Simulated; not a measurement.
# AlCuBr4: a trial structure relaxed, part 2 of 3

Aim: relax AlCuBr4 from this start, HoCdCu4 type (F-43m, No. 216), and see where it ends.

DFT PBE, scalar-relativistic, plane waves, PAW.

## (3) Full relaxation

File input.yaml:

```yaml
crystal:
  lattice:
    - [0.0, 4.3839720783, 4.3839720783]
    - [4.3839720783, 0.0, 4.3839720783]
    - [4.3839720783, 4.3839720783, 0.0]
  atoms:
    - { symbol: Al, position: [0.25, 0.25, 0.25] }
    - { symbol: Cu, position: [0.0, 0.0, 0.0] }
    - { symbol: Br, position: [0.62577, 0.12269, 0.62577] }
    - { symbol: Br, position: [0.62577, 0.62577, 0.12269] }
    - { symbol: Br, position: [0.62577, 0.62577, 0.62577] }
    - { symbol: Br, position: [0.12269, 0.62577, 0.62577] }
basis:
  ecutwfc: 420
kpoints:
  mp_grid: { grid: [8, 8, 8] }
hamiltonian:
  xc: pbe
scf:
  occupations: { method: gaussian, width: 0.1 }
output:
  forces: true
  stress: true
  eigenvalues: true
relax:
  adjacent_minimum: "off"
  f_tol: 0.01
  max_steps: 80
  cell: { stress_tol: 0.05 }
```

The run is started by

```console
> dft run input.yaml --threads 1 --pin off --max-ram 2560MiB --backend cpu --events-out ev --progress --plain --runs-dir out
```

The log of the run:

```text
Warning: RAYON_NUM_THREADS=1 ignored (pool sized by the plan → 1); use --threads N
Engine: dft, aarch64-unknown-linux-gnu
Pseudopotentials: kind: paw
Pseudopotential: Al, paw, valence charge 3, recommended cutoff 420 eV (normal), Al.paw
Pseudopotential: Cu, paw, valence charge 19, recommended cutoff 420 eV (normal), Cu.paw
Pseudopotential: Br, paw, valence charge 7, recommended cutoff 420 eV (normal), Br.paw
Functional definition: PBE
  parameter kappa = 0.804
  parameter beta = 0.06672455060314922
  exchange = pbe_x(kappa = kappa, mu = beta*pi^2/3)
  correlation = pbe_c(beta = beta)
Crystal: 6 atoms, lattice volume = 168.513 Å³
Basis set: ecut = 420 eV, 3287 PW (Γ), exchange–correlation on 90×90×90 points (8 copies of the dense FFT grid, shifted against one another)
Bands: 31, of which v1, the nominal top of the filled ones, is band 25 counted from 1 (24 counted from 0)
Symmetry: 24 space group operations
Space group: F-43m (ITA 216), of the structure as read, at distance tolerance 5.5e-5 Å
k-points: 29 of 512 (time reversal used)
Non-local potential: Al, projectors of the file, l = 0: 2, l = 1: 2, l = 2: 1
Non-local potential: Cu, projectors of the file, l = 0: 3, l = 1: 2, l = 2: 3, l = 3: 1
Non-local potential: Br, projectors of the file, l = 0: 2, l = 1: 2, l = 2: 2
PAW form: soft (Blöchl's): semilocal exchange-correlation on the pseudo side does not see the compensation charge
PAW one-centre angular grid: Al, 110 points (default); XC on 64 Gauss nodes
PAW one-centre angular grid: Cu, 590 points (default); XC on 64 Gauss nodes
PAW one-centre angular grid: Br, 110 points (default); XC on 64 Gauss nodes
Initial density: superposition of atomic densities (neutral atoms: chi_scale 0, normalization atom), corrected by the library's trained network
Initial wavefunctions: pseudopotential atomic-orbital guess
Functional: x = pbe(κ = 0.804, μ = 0.2195149727645171), c = pbe(β = 0.06672455060314922)
SCF iter   1: F=—  HF=-18290.924263 eV  |F-HF|=—  |Δ(HF+E_count)|=         —  Δρ=5.99e-3  dr2=2.27e-1  ethr=1.77e-3  ⟨swp⟩=9.0  Hψ=4493  notcnv=0
preconditioner: auto → Kerker (q_TF=auto, 2.228 Å⁻¹)  [metal: Δε(μ)=0.025 eV  Ē_g=6.914 eV  σ=0.100 eV  W_gap=0.14  n_scr=26 (ndim 8)  ℏωp=18.5 eV  f_vac=0.000  D(μ)=7.49/eV (n_scr^D=58)]
SCF iter   2: F=—  HF=-18290.899187 eV  |F-HF|=—  |Δ(HF+E_count)|=   2.51e-2  Δρ=2.19e-3  dr2=3.77e-2  ethr=4.54e-4  ⟨swp⟩=1.1  Hψ=1133  notcnv=0
SCF iter   3: F=—  HF=-18290.895545 eV  |F-HF|=—  |Δ(HF+E_count)|=   3.64e-3  Δρ=8.52e-4  dr2=1.31e-3  ethr=7.53e-5  ⟨swp⟩=1.2  Hψ=892  notcnv=0
SCF iter   4: F=—  HF=-18290.895986 eV  |F-HF|=—  |Δ(HF+E_count)|=   4.40e-4  Δρ=8.98e-4  dr2=2.05e-3  ethr=2.62e-6  ⟨swp⟩=2.0  Hψ=1573  notcnv=0
SCF iter   5: F=—  HF=-18290.895690 eV  |F-HF|=—  |Δ(HF+E_count)|=   2.95e-4  Δρ=3.64e-4  dr2=7.73e-4  ethr=2.62e-6  ⟨swp⟩=2.0  Hψ=1064  notcnv=0
SCF iter   6: F=—  HF=-18290.895628 eV  |F-HF|=—  |Δ(HF+E_count)|=   6.27e-5  Δρ=2.00e-4  dr2=2.31e-4  ethr=1.55e-6  ⟨swp⟩=1.0  Hψ=887  notcnv=0
SCF iter   7: F=—  HF=-18290.895605 eV  |F-HF|=—  |Δ(HF+E_count)|=   2.28e-5  Δρ=4.54e-5  dr2=1.07e-5  ethr=4.63e-7  ⟨swp⟩=1.0  Hψ=887  notcnv=0
SCF iter   8: F=—  HF=-18290.895655 eV  |F-HF|=—  |Δ(HF+E_count)|=   5.04e-5  Δρ=1.10e-5  dr2=6.82e-7  ethr=2.13e-8  ⟨swp⟩=1.2  Hψ=893  notcnv=0
SCF iter   9: F=-18290.895655 eV  HF=-18290.895655 eV  |F-HF|=1.40e-8  |Δ(HF+E_count)|=   5.07e-8  Δρ=1.97e-6  dr2=2.42e-8  ethr=2.00e-10  ⟨swp⟩=6.2  Hψ=3635  notcnv=0
SCF 1 converged in 9 iterations: F = -18290.895655 eV  dr2 = 2.42e-8
relax step   1: F+E_penalty+E_count = -18290.89565502 eV  Δ(F+E_penalty+E_count) = +0.000e0 eV  max|allowed force component| = 3.489e-2 eV/Å  Δτ_max = 0.0000 Å  P = +1.604 GPa  Ω = 168.513 Å³  (9 SCF iters, dr2 threshold 1.00e-7 eV, accepted)
Crystal: 6 atoms, lattice volume = 175.427 Å³
Basis set: ecut = 420 eV, 3479 PW (Γ), exchange–correlation on 90×90×90 points (8 copies of the dense FFT grid, shifted against one another)
Initial density: handed on by an earlier stage of this run
Initial wavefunctions: those handed on with the density
iter 1 solved again at ethr=3.28e-4 eV; its pass at ethr=3.10e-3 eV (dr2=1.64e-1 eV) is discarded
SCF iter   1: F=—  HF=-18290.965281 eV  |F-HF|=—  |Δ(HF+E_count)|=         —  Δρ=5.09e-3  dr2=1.65e-1  ethr=3.28e-4  ⟨swp⟩=1.0  Hψ=4745  notcnv=0
preconditioner: auto → Kerker (q_TF=auto, 2.213 Å⁻¹)  [metal: Δε(μ)=0.034 eV  Ē_g=6.745 eV  σ=0.100 eV  W_gap=0.19  n_scr=26 (ndim 8)  ℏωp=18.2 eV  f_vac=0.000  D(μ)=7.91/eV (n_scr^D=64)]
SCF iter   2: F=—  HF=-18290.945998 eV  |F-HF|=—  |Δ(HF+E_count)|=   1.93e-2  Δρ=1.63e-3  dr2=2.47e-2  ethr=3.28e-4  ⟨swp⟩=1.0  Hψ=899  notcnv=0
SCF iter   3: F=—  HF=-18290.943070 eV  |F-HF|=—  |Δ(HF+E_count)|=   2.93e-3  Δρ=1.26e-3  dr2=1.84e-3  ethr=4.95e-5  ⟨swp⟩=2.0  Hψ=1253  notcnv=0
SCF iter   4: F=—  HF=-18290.942640 eV  |F-HF|=—  |Δ(HF+E_count)|=   4.30e-4  Δρ=4.99e-4  dr2=3.96e-4  ethr=3.68e-6  ⟨swp⟩=2.0  Hψ=1527  notcnv=0
SCF iter   5: F=—  HF=-18290.942700 eV  |F-HF|=—  |Δ(HF+E_count)|=   5.98e-5  Δρ=1.72e-4  dr2=2.78e-4  ethr=7.92e-7  ⟨swp⟩=2.7  Hψ=1551  notcnv=0
SCF iter   6: F=—  HF=-18290.942676 eV  |F-HF|=—  |Δ(HF+E_count)|=   2.41e-5  Δρ=1.17e-4  dr2=6.55e-5  ethr=5.55e-7  ⟨swp⟩=1.1  Hψ=895  notcnv=0
SCF iter   7: F=—  HF=-18290.942670 eV  |F-HF|=—  |Δ(HF+E_count)|=   5.71e-6  Δρ=2.21e-5  dr2=2.04e-6  ethr=1.31e-7  ⟨swp⟩=1.0  Hψ=892  notcnv=0
SCF iter   8: F=—  HF=-18290.942670 eV  |F-HF|=—  |Δ(HF+E_count)|=   3.30e-7  Δρ=1.15e-5  dr2=1.06e-6  ethr=1.20e-9  ⟨swp⟩=7.4  Hψ=4068  notcnv=0
SCF iter   9: F=-18290.942670 eV  HF=-18290.942670 eV  |F-HF|=3.53e-8  |Δ(HF+E_count)|=   1.47e-7  Δρ=2.58e-6  dr2=5.15e-8  ethr=1.20e-9  ⟨swp⟩=4.0  Hψ=2800  notcnv=0
SCF 2 converged in 9 iterations: F = -18290.942670 eV  dr2 = 5.15e-8
relax step   2: F+E_penalty+E_count = -18290.94266996 eV  Δ(F+E_penalty+E_count) = -4.701e-2 eV  max|allowed force component| = 2.663e-2 eV/Å  Δτ_max = 0.0085 Å  P = +0.644 GPa  Ω = 175.427 Å³  energy of the carried Pulay correction = -8.771e-4 eV  (9 SCF iters, dr2 threshold 6.00e-7 eV, accepted)
Crystal: 6 atoms, lattice volume = 181.109 Å³
Basis set: ecut = 420 eV, 3527 PW (Γ), exchange–correlation on 90×90×90 points (8 copies of the dense FFT grid, shifted against one another)
iter 1 solved again at ethr=2.31e-4 eV; its pass at ethr=3.10e-3 eV (dr2=1.15e-1 eV) is discarded
SCF iter   1: F=—  HF=-18290.967750 eV  |F-HF|=—  |Δ(HF+E_count)|=         —  Δρ=4.10e-3  dr2=1.15e-1  ethr=2.31e-4  ⟨swp⟩=1.0  Hψ=4717  notcnv=0
preconditioner: auto → Kerker (q_TF=auto, 2.202 Å⁻¹)  [metal: Δε(μ)=0.049 eV  Ē_g=6.646 eV  σ=0.100 eV  W_gap=0.27  n_scr=26 (ndim 8)  ℏωp=17.9 eV  f_vac=0.000  D(μ)=8.52/eV (n_scr^D=64)]
SCF iter   2: F=—  HF=-18290.954022 eV  |F-HF|=—  |Δ(HF+E_count)|=   1.37e-2  Δρ=1.33e-3  dr2=1.62e-2  ethr=2.30e-4  ⟨swp⟩=1.0  Hψ=899  notcnv=0
SCF iter   3: F=—  HF=-18290.952755 eV  |F-HF|=—  |Δ(HF+E_count)|=   1.27e-3  Δρ=1.77e-3  dr2=4.29e-3  ethr=3.25e-5  ⟨swp⟩=2.0  Hψ=1107  notcnv=0
SCF iter   4: F=—  HF=-18290.951779 eV  |F-HF|=—  |Δ(HF+E_count)|=   9.76e-4  Δρ=5.73e-4  dr2=6.30e-4  ethr=8.58e-6  ⟨swp⟩=2.0  Hψ=1529  notcnv=0
SCF iter   5: F=—  HF=-18290.951765 eV  |F-HF|=—  |Δ(HF+E_count)|=   1.48e-5  Δρ=2.77e-4  dr2=6.10e-4  ethr=1.26e-6  ⟨swp⟩=2.0  Hψ=1678  notcnv=0
SCF iter   6: F=—  HF=-18290.951705 eV  |F-HF|=—  |Δ(HF+E_count)|=   5.93e-5  Δρ=1.36e-4  dr2=7.98e-5  ethr=1.22e-6  ⟨swp⟩=1.0  Hψ=893  notcnv=0
SCF iter   7: F=—  HF=-18290.951759 eV  |F-HF|=—  |Δ(HF+E_count)|=   5.36e-5  Δρ=6.64e-5  dr2=1.67e-5  ethr=1.60e-7  ⟨swp⟩=1.0  Hψ=893  notcnv=0
SCF iter   8: F=-18290.951757 eV  HF=-18290.951757 eV  |F-HF|=2.60e-7  |Δ(HF+E_count)|=   1.69e-6  Δρ=9.98e-6  dr2=5.81e-7  ethr=1.20e-9  ⟨swp⟩=5.7  Hψ=4320  notcnv=0
SCF 3 converged in 8 iterations: F = -18290.951757 eV  dr2 = 5.81e-7
relax step   3: F+E_penalty+E_count = -18290.95175694 eV  Δ(F+E_penalty+E_count) = -9.087e-3 eV  max|allowed force component| = 5.332e-2 eV/Å  Δτ_max = 0.0130 Å  P = +0.008 GPa  Ω = 181.109 Å³  energy of the carried Pulay correction = -1.572e-3 eV  (8 SCF iters, dr2 threshold 6.00e-7 eV, accepted)
Crystal: 6 atoms, lattice volume = 181.287 Å³
iter 1 solved again at ethr=9.25e-7 eV; its pass at ethr=3.10e-3 eV (dr2=4.62e-4 eV) is discarded
SCF iter   1: F=—  HF=-18290.953475 eV  |F-HF|=—  |Δ(HF+E_count)|=         —  Δρ=3.26e-4  dr2=4.03e-4  ethr=9.25e-7  ⟨swp⟩=2.1  Hψ=4367  notcnv=0
preconditioner: auto → Kerker (q_TF=auto, 2.201 Å⁻¹)  [metal: Δε(μ)=0.014 eV  Ē_g=6.642 eV  σ=0.100 eV  W_gap=0.08  n_scr=26 (ndim 8)  ℏωp=17.9 eV  f_vac=0.000  D(μ)=8.70/eV (n_scr^D=64)]
SCF iter   2: F=—  HF=-18290.953416 eV  |F-HF|=—  |Δ(HF+E_count)|=   5.86e-5  Δρ=1.97e-4  dr2=1.86e-4  ethr=8.07e-7  ⟨swp⟩=1.0  Hψ=900  notcnv=0
SCF iter   3: F=—  HF=-18290.953404 eV  |F-HF|=—  |Δ(HF+E_count)|=   1.24e-5  Δρ=3.81e-4  dr2=1.58e-4  ethr=3.72e-7  ⟨swp⟩=2.0  Hψ=1599  notcnv=0
SCF iter   4: F=—  HF=-18290.953397 eV  |F-HF|=—  |Δ(HF+E_count)|=   6.46e-6  Δρ=4.80e-5  dr2=3.90e-6  ethr=3.17e-7  ⟨swp⟩=2.0  Hψ=1529  notcnv=0
SCF iter   5: F=—  HF=-18290.953399 eV  |F-HF|=—  |Δ(HF+E_count)|=   1.80e-6  Δρ=3.82e-5  dr2=1.69e-6  ethr=7.81e-9  ⟨swp⟩=2.0  Hψ=1594  notcnv=0
SCF iter   6: F=-18290.953399 eV  HF=-18290.953399 eV  |F-HF|=7.29e-9  |Δ(HF+E_count)|=   4.81e-7  Δρ=4.45e-6  dr2=4.93e-8  ethr=3.55e-10  ⟨swp⟩=3.8  Hψ=3791  notcnv=0
SCF 4 converged in 6 iterations: F = -18290.953399 eV  dr2 = 4.93e-8
relax step   4: F+E_penalty+E_count = -18290.95339854 eV  Δ(F+E_penalty+E_count) = -1.642e-3 eV  max|allowed force component| = 3.703e-3 eV/Å  Δτ_max = 0.0095 Å  P = -0.018 GPa  Ω = 181.287 Å³  energy of the carried Pulay correction = -1.593e-3 eV  (6 SCF iters, dr2 threshold 1.78e-7 eV, accepted)
Initial wavefunctions: pseudopotential atomic-orbital guess (no wavefunctions were taken with the density)
iter 1 solved again at ethr=2.54e-7 eV; its pass at ethr=3.10e-3 eV (dr2=1.27e-4 eV) is discarded
SCF iter   1: F=—  HF=-18290.948011 eV  |F-HF|=—  |Δ(HF+E_count)|=         —  Δρ=4.17e-4  dr2=2.56e-5  ethr=2.54e-7  ⟨swp⟩=4.0  Hψ=7088  notcnv=0
preconditioner: auto → Kerker (q_TF=auto, 2.201 Å⁻¹)  [metal: Δε(μ)=0.014 eV  Ē_g=6.643 eV  σ=0.100 eV  W_gap=0.08  n_scr=26 (ndim 8)  ℏωp=17.9 eV  f_vac=0.000  D(μ)=8.69/eV (n_scr^D=64)]
SCF iter   2: F=—  HF=-18290.952939 eV  |F-HF|=—  |Δ(HF+E_count)|=   4.93e-3  Δρ=2.12e-4  dr2=4.96e-6  ethr=5.13e-8  ⟨swp⟩=2.1  Hψ=1366  notcnv=0
SCF iter   3: F=—  HF=-18290.954355 eV  |F-HF|=—  |Δ(HF+E_count)|=   1.42e-3  Δρ=8.66e-5  dr2=1.22e-6  ethr=9.92e-9  ⟨swp⟩=2.0  Hψ=1390  notcnv=0
SCF iter   4: F=—  HF=-18290.954634 eV  |F-HF|=—  |Δ(HF+E_count)|=   2.79e-4  Δρ=3.81e-5  dr2=1.21e-6  ethr=2.43e-9  ⟨swp⟩=2.0  Hψ=1602  notcnv=0
SCF iter   5: F=—  HF=-18290.954668 eV  |F-HF|=—  |Δ(HF+E_count)|=   3.35e-5  Δρ=9.12e-6  dr2=8.13e-8  ethr=2.42e-9  ⟨swp⟩=2.0  Hψ=1084  notcnv=0
SCF iter   6: F=—  HF=-18290.954670 eV  |F-HF|=—  |Δ(HF+E_count)|=   2.67e-6  Δρ=1.52e-6  dr2=6.32e-9  ethr=1.63e-10  ⟨swp⟩=2.2  Hψ=1323  notcnv=0
SCF iter   7: F=—  HF=-18290.954670 eV  |F-HF|=—  |Δ(HF+E_count)|=   5.98e-8  Δρ=4.80e-7  dr2=1.35e-9  ethr=1.26e-11  ⟨swp⟩=1.1  Hψ=919  notcnv=0
SCF iter   8: F=-18290.954670 eV  HF=-18290.954670 eV  |F-HF|=0.00e0  |Δ(HF+E_count)|=  7.28e-12  Δρ=1.07e-7  dr2=1.74e-11  ethr=1.00e-12  ⟨swp⟩=4.0  Hψ=3684  notcnv=0
SCF 5 converged in 8 iterations: F = -18290.954670 eV  dr2 = 1.74e-11
relax step   5: F+E_penalty+E_count = -18290.95467037 eV  Δ(F+E_penalty+E_count) = -1.272e-3 eV  max|allowed force component| = 3.691e-3 eV/Å  Δτ_max = 0.0000 Å  P = -0.026 GPa  Ω = 181.287 Å³  stress off target by 2.59e-2 GPa  SCF on the basis re-selected at this cell (its energy is not comparable with the rows above)  (8 SCF iters)
basis re-selected at this cell: Δ(F+E_penalty+E_count) = -1.272e-3 eV, ΔP = -0.008 GPa vs the last step (what re-selecting the basis moved, of the pressure what is left beyond the Pulay correction that the steps carried, after the strain that the cell walked since its last selection, with what the two solves' SCF thresholds leave and, on support functions, any second-order correction that the steps lacked; it is no measure of the basis error at this ecutwfc). This SCF's stress stands 2.59e-2 GPa from its target on what of the cell is left free (relax.cell.stress_tol is 5.00e-2 GPa) and its largest allowed force component is 3.69e-3 eV/Å (relax.f_tol is 1.00e-2 eV/Å): within both
SCF converged after 8 iterations
Free energy (F): -18290.954670 eV
Harris-Foulkes:  -18290.954670 eV  (|F-HF|=0.00e0)
Internal energy: -18290.911205 eV  (E = F + TS)
E sigma→0 (E₀):  -18290.932938 eV
Entropy (-TS):   -0.043465 eV (-7.244 meV/atom)
Fermi energy:    3.527898 eV
--- Per-component energies (eV) ---
  E_band       = -640.838907
  E_kinetic    = 843.225741
  E_local      = -7456.548887  (includes V_loc(G=0)·N_el)
  E_nonlocal   = 710.666384
  E_hartree    = 3174.438914
  E_xc         = -1171.792199
  E_vxc        = -538.331150  (∫ρ·V_xc dr)
  E_paw        = -11142.144629  (= ΣΔE_a)
  E_vpaw       = -548.729429  (= ΣTr[D̂ρ^β])
  E_aug_tail   = 0.000250  (compensation charges beyond the density's cutoff)
  E_ewald      = -3248.756780
  E_smearing   = -0.043465  (= −TS)
  E_closure    = -0.000000  (closes the sum)
  Σ components = -18290.954670   (vs F -18290.954670, Δ=0.00e0)
--- Forces (eV/Å), atoms counted from 1 ---
  atom   1  Al    -0.00000000     0.00000000     0.00000000
  atom   2  Cu     0.00000000    -0.00000000     0.00000000
  atom   3  Br     0.00369124    -0.00369124     0.00369124
  atom   4  Br     0.00369124     0.00369124    -0.00369124
  atom   5  Br    -0.00369124    -0.00369124    -0.00369124
  atom   6  Br    -0.00369124     0.00369124     0.00369124
  max |Σ_I F_I| component: 1.05e-16 eV/Å
--- Stress (GPa, compression-positive) ---
       -0.025893       0.000000       0.000000
        0.000000      -0.025893       0.000000
        0.000000       0.000000      -0.025893
  P = ⅓ Tr σ = -0.0259 GPa (-0.259 kbar)
--- Band table (eV; the first three rows and the last of 29) ---
  k-point 0: bands = ["-107.4140", "-64.8604", "-64.8604", "-64.8604", "-11.7927", "-10.3478", "-10.3478", "-10.3478", "-1.9127", "-0.3941", "-0.3941", "-0.3941", "0.0530", "0.4655", "0.4655", "2.2696", "2.2696", "2.2696", "2.3591", "2.3591", "3.1541", "3.1541", "3.1541", "3.8192", "3.8192", "3.8192", "3.8695", "5.3145", "5.3145", "5.3145", "9.4427"]
  k-point 1: bands = ["-107.4141", "-64.8604", "-64.8604", "-64.8604", "-11.7595", "-10.4019", "-10.3493", "-10.3493", "-1.8011", "-0.5980", "-0.3364", "-0.3364", "0.3365", "0.4766", "0.4766", "2.2582", "2.2582", "2.2590", "2.3506", "2.3506", "3.0191", "3.0191", "3.1562", "3.5077", "3.7036", "3.7866", "3.7866", "5.4338", "5.4338", "5.7058", "8.9729"]
  k-point 2: bands = ["-107.4140", "-64.8604", "-64.8604", "-64.8604", "-11.6677", "-10.5433", "-10.3530", "-10.3530", "-1.5360", "-0.7792", "-0.2053", "-0.2053", "0.5558", "0.5558", "0.7407", "2.1981", "2.1981", "2.2485", "2.3369", "2.3369", "2.6481", "2.6481", "2.8154", "3.1613", "3.5190", "3.7554", "3.7554", "5.7375", "5.7375", "6.2940", "8.3803"]
  k-point 28: bands = ["-107.4140", "-64.8604", "-64.8604", "-64.8604", "-11.1963", "-11.1067", "-10.3720", "-10.3718", "-0.9500", "-0.2850", "-0.2070", "-0.2046", "1.1012", "1.1093", "1.1729", "1.2255", "1.8741", "2.1379", "2.2567", "2.2650", "2.3123", "2.3765", "2.4071", "2.5453", "3.2173", "3.2310", "4.1130", "5.7399", "6.0011", "6.7323", "8.6996"]
--- Relaxed structure (4 steps of the walk, 4 accepted, 1 SCFs on fresh bases) ---
  F+E_penalty+E_count = -18290.95467037 eV   max|allowed force component| = 3.691e-3 eV/Å   (the final SCF, on the basis selected at the relaxed cell)
  cell:  # Å, volume = 181.2870 Å³
    - [-7.286382007040693e-33, 4.492060220608459, 4.492060220608459]
    - [4.492060220608459, -2.585901306694512e-33, 4.492060220608459]
    - [4.492060220608459, 4.492060220608459, -1.0101575055215507e-32]
  atoms:
    - { symbol: Al, position: [0.25, 0.25, 0.25] }
    - { symbol: Cu, position: [9.892418593194361e-20, -3.297472864398079e-20, -6.594945728796241e-20] }
    - { symbol: Br, position: [0.6260930518178384, 0.12172084454648535, 0.6260930518178384] }
    - { symbol: Br, position: [0.6260930518178384, 0.6260930518178384, 0.12172084454648535] }
    - { symbol: Br, position: [0.6260930518178384, 0.6260930518178384, 0.6260930518178384] }
    - { symbol: Br, position: [0.12172084454648535, 0.6260930518178384, 0.6260930518178384] }
```

Wall time 89 s (1 thread of Arm Neoverse V1, shared host); peak memory 0.46 GiB.

Step by step:

```csv
step,E - E(step 1) (eV/cell),largest force component (eV/Å),pressure (GPa),volume (Å³)
1,0.0000,0.0349,1.60,168.51
2,-0.0470,0.0266,0.64,175.43
3,-0.0561,0.0533,0.01,181.11
4,-0.0577,0.0037,-0.02,181.29
5,-0.0590,0.0037,-0.03,181.29
```

Step 1 is the start. Step 5 repeats the geometry before it on a plane-wave basis chosen anew for that cell, so its energy need not be comparable with the rows above.

Lengths and angles in the start's conventional setting:

|  | before | after | change |
| --- | --- | --- | --- |
| a (Å) | 8.768 | 8.984 | +2.5 % |
| b (Å) | 8.768 | 8.984 | +2.5 % |
| c (Å) | 8.768 | 8.984 | +2.5 % |
| volume (Å³/atom) | 28.09 | 30.21 | +7.6 % |
| shortest distance (Å) | 3.081 | 3.149 | +2.2 % |
| space group (0.01 Å) | F-43m | F-43m | same |

The run keeps the 24 symmetry operations of the start, so it could not have lowered the symmetry.

(Continued in part 3 of 3.)
